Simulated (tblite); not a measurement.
**GFN1-xTB (electronic temperature 500 K) run of CH6B2OS (SMILES BOCBS)**

What is the vertical ionisation energy of CH6B2OS at GFN1-xTB (electronic temperature 500 K)? The job is set up through a Python script.

The results are computed with tblite 0.8.0.

7 further runs of the same task are left out: 1 that didn't finish, 6 set aside as unsound or not needed.

## (1) The molecule

CH6B2OS: 11 atoms, total charge 0, spin state singlet. As SMILES, `BOCBS`. The shape comes from a force field and isn't a relaxed structure. This is one conformer, not always the lowest.

Bond lengths: B1–O2 1.422 Å, O2–C3 1.434 Å, C3–B4 1.624 Å, B4–S5 1.824 Å, B1–H6 1.199 Å, B1–H7 1.223 Å, C3–H8 1.050 Å, C3–H9 1.082 Å, B4–H10 1.227 Å, S5–H11 1.434 Å. Some angles: B1–O2–C3 109.6°, O2–C3–B4 104.8°, C3–B4–S5 123.9°, O2–B1–H6 123.4°, O2–B1–H7 121.1°, O2–C3–H8 110.1°, O2–C3–H9 108.7°, B4–C3–H8 110.9°, B4–C3–H9 108.8°, C3–B4–H10 114.0°.

## (2) The energy at GFN1-xTB (electronic temperature 500 K)

Input file calc.py:

```python
import json
import numpy as np
from tblite.interface import Calculator

symbols = ["B", "O", "C", "B", "S", "H", "H", "H", "H", "H", "H"]
numbers = np.array([5, 8, 6, 5, 16, 1, 1, 1, 1, 1, 1])
positions = np.array([  # bohr
    [-0.540084, 2.972917, 2.543193],
    [0.519297, 0.770819, 1.427121],
    [-1.114183, -0.125856, -0.539139],
    [0.340907, -2.556610, -1.720029],
    [3.393381, -2.384834, -3.310989],
    [-2.025597, 2.913013, 4.253962],
    [-0.078613, 5.074860, 1.702832],
    [-2.869927, -0.653656, 0.220342],
    [-1.260447, 1.320163, -1.978543],
    [-0.869841, -4.530051, -1.602110],
    [4.628317, -2.908477, -0.957335],
])

calculator = Calculator("GFN1-xTB", numbers, positions, charge=0, uhf=0)
calculator.set("guess", 2)  # eeqbc
calculator.set("temperature", 500 * 3.166811563e-6)  # kB T in hartree
calculator.set("mixer-damping", 0.6)
calculator.set("accuracy", 0.3)
calculator.set("max-iter", 500)
calculator.add("spin-polarization", 0.5)
res = calculator.singlepoint()

print(f"Total energy: {res.get('energy') * 627.5095:.8f} kcal/mol")
eps = np.atleast_2d(res.get("orbital-energies")) * 27.211386
occ = np.atleast_2d(res.get("orbital-occupations"))
filled = occ.sum(axis=0) if eps.shape[0] == 1 else occ[0]
homo = np.nonzero(filled > 0.5)[0].max()
print("  MO   occupation   energy/eV")
for i in range(max(0, homo - 4), min(eps.shape[1], homo + 5)):
    print(f"{i + 1:4d} {filled[i]:10.4f} {eps[0, i]:12.4f}")
mu = res.get("dipole") * 2.541746
print(f"Dipole moment: {np.linalg.norm(mu):.4f} D, components " + " ".join(f"{c:.4f}" for c in mu))
q = res.get("charges")
print("Charges:", " ".join(f"{s}{i + 1}={c:+.4f}" for i, (s, c) in enumerate(zip(symbols, q))))
out = {k: np.asarray(res.get(k)).tolist() for k in ("energy", "gradient", "charges", "dipole", "orbital-energies", "orbital-occupations")}
out.update(symbols=symbols, positions=(positions * 0.529177210903).tolist())
json.dump(out, open("results.json", "w"))
```

Run with:

```console
$ python calc.py
```

The program printed:

```text
------------------------------------------------------------
  cycle        total energy    energy error   density error
------------------------------------------------------------
      1     -16.43726636692  -1.6550486E+01   3.4549620E-01
      2     -16.49592838510  -5.8662018E-02   1.4654658E-01
      3     -16.49958382591  -3.6554408E-03   5.3617504E-02
      4     -16.50776619423  -8.1823683E-03   3.4193124E-03
      5     -16.50779951447  -3.3320239E-05   7.1395959E-04
      6     -16.50780146308  -1.9486070E-06   1.5494191E-04
      7     -16.50780153146  -6.8384150E-08   3.3381395E-05
      8     -16.50780153414  -2.6829952E-09   5.4387654E-06
------------------------------------------------------------

 total:                                   0.006 sec
Total energy: -10358.80228679 kcal/mol
  MO   occupation   energy/eV
  10     1.0000     -13.4589
  11     1.0000     -12.6136
  12     1.0000     -12.3457
  13     1.0000     -11.5323
  14     1.0000     -10.6457
  15     0.0000      -7.9984
  16     0.0000      -7.2470
  17     0.0000      -4.2375
  18     0.0000      -3.0920
Dipole moment: 1.5849 D, components -1.5683 -0.0132 0.2279
Charges: B1=+0.4323 O2=-0.5047 C3=+0.1174 B4=+0.3004 S5=-0.2350 H6=-0.0974 H7=-0.1020 H8=+0.0199 H9=+0.0261 H10=-0.0983 H11=+0.1414
```

Wall time 0.14 s (1 thread of Arm Neoverse V1, shared host).

## (3) The doublet cation

Input file script.py:

```python
"""GFN1-xTB single point"""
import json
import numpy as np
from tblite.interface import Calculator

symbols = ["B", "O", "C", "B", "S", "H", "H", "H", "H", "H", "H"]
numbers = np.array([5, 8, 6, 5, 16, 1, 1, 1, 1, 1, 1])
positions = np.array([  # bohr
    [-0.540084, 2.972917, 2.543193],
    [0.519297, 0.770819, 1.427121],
    [-1.114183, -0.125856, -0.539139],
    [0.340907, -2.556610, -1.720029],
    [3.393381, -2.384834, -3.310989],
    [-2.025597, 2.913013, 4.253962],
    [-0.078613, 5.074860, 1.702832],
    [-2.869927, -0.653656, 0.220342],
    [-1.260447, 1.320163, -1.978543],
    [-0.869841, -4.530051, -1.602110],
    [4.628317, -2.908477, -0.957335],
])

calc = Calculator("GFN1-xTB", numbers, positions, charge=1, uhf=1)
calc.set("accuracy", 0.3)
calc.set("max-iter", 500)
calc.set("guess", 2)  # eeqbc
calc.set("mixer-damping", 0.6)
calc.set("temperature", 500 * 3.166811563e-6)
calc.add("spin-polarization", 0.5)
result = calc.singlepoint()

print(f"Total energy: {result.get('energy'):.8f} Eh")
eps = np.atleast_2d(result.get("orbital-energies")) * 27.211386
occ = np.atleast_2d(result.get("orbital-occupations"))
filled = occ.sum(axis=0) if eps.shape[0] == 1 else occ[0]
homo = np.nonzero(filled > 0.5)[0].max()
print(f"HOMO {eps[0, homo]:.4f} eV")
if homo + 1 < eps.shape[1]:
    print(f"LUMO {eps[0, homo + 1]:.4f} eV, gap {eps[0, homo + 1] - eps[0, homo]:.4f} eV")
mu = result.get("dipole") * 2.541746
print(f"Dipole moment: {np.linalg.norm(mu):.4f} D, components " + " ".join(f"{c:.4f}" for c in mu))
q = result.get("charges")
print("Charges:", " ".join(f"{s}{i + 1}={c:+.4f}" for i, (s, c) in enumerate(zip(symbols, q))))
out = {k: np.asarray(result.get(k)).tolist() for k in ("energy", "gradient", "charges", "dipole", "orbital-energies", "orbital-occupations")}
out.update(symbols=symbols, positions=(positions * 0.529177210903).tolist())
json.dump(out, open("results.json", "w"))
```

Run with:

```console
$ python script.py
```

The program printed:

```text
------------------------------------------------------------
  cycle        total energy    energy error   density error
------------------------------------------------------------
      1     -15.89386928931  -1.6007089E+01   3.3556331E-01
      2     -15.87982485316   1.4044436E-02   1.9032560E-01
      3     -15.84224465860   3.7580195E-02   1.9515925E-01
      4     -15.92182952621  -7.9584868E-02   1.1887889E-01
      5     -15.96285238919  -4.1022863E-02   8.6071345E-02
      6     -15.92689886486   3.5953524E-02   1.0602348E-01
      7     -15.96874159136  -4.1842726E-02   7.4391989E-02
      8     -15.99669329642  -2.7951705E-02   1.5108690E-02
      9     -15.99122750665   5.4657898E-03   3.5210789E-02
     10     -15.99736619826  -6.1386916E-03   1.2261366E-02
     11     -15.99831224577  -9.4604750E-04   5.3816770E-04
     12     -15.99831108260   1.1631657E-06   6.0583752E-04
     13     -15.99830396634   7.1162569E-06   1.2311488E-03
     14     -15.99831338529  -9.4189445E-06   2.9632386E-05
     15     -15.99831337980   5.4912199E-09   3.7678264E-05
     16     -15.99831338830  -8.4991534E-09   1.0945821E-05
     17     -15.99831338904  -7.4182793E-10   6.7108114E-07
------------------------------------------------------------

 total:                                   0.011 sec
Total energy: -15.99831339 Eh
HOMO -16.9397 eV
LUMO -13.7723 eV, gap 3.1674 eV
Dipole moment: 1.3162 D, components 0.4371 -0.9009 -0.8542
Charges: B1=+0.4992 O2=-0.4474 C3=+0.1387 B4=+0.3672 S5=-0.0030 H6=+0.0165 H7=+0.0190 H8=+0.0735 H9=+0.0827 H10=+0.0194 H11=+0.2344
```

Run time: 0.14 s. Hardware: 1 thread of Arm Neoverse V1, shared host.

## (4) Outcome

Level: GFN1-xTB (electronic temperature 500 K).

| quantity | value |
| --- | --- |
| singlet CH6B2OS: total energy | -16.50780 Eh |
| singlet CH6B2OS: dipole moment | 1.58 D |
| singlet CH6B2OS: HOMO energy | -10.65 eV |
| singlet CH6B2OS: LUMO energy | -8.00 eV |
| singlet CH6B2OS: HOMO–LUMO gap | 2.65 eV |
| singlet CH6B2OS: largest force on an atom | 2.727 eV/Å |
| doublet cation: total energy | -15.99831 Eh |
| doublet cation: HOMO energy (as the program lists it) | -16.94 eV |
| doublet cation: LUMO energy (as the program lists it) | -13.77 eV |
| doublet cation: largest force on an atom | 2.536 eV/Å |
| vertical ionisation energy (to the doublet cation) | 13.864 eV |

In words: The vertical ionisation energy comes to 13.86 eV (320 kcal/mol). The largest force (singlet CH6B2OS) is 2.73 eV/Å: the shape isn't a stationary point for this species at this level. xTB total energies overstate such differences by several eV unless an empirical shift is taken off; none is applied here. Mulliken charges (singlet CH6B2OS) run from -0.50 on O2 to +0.43 on B1.
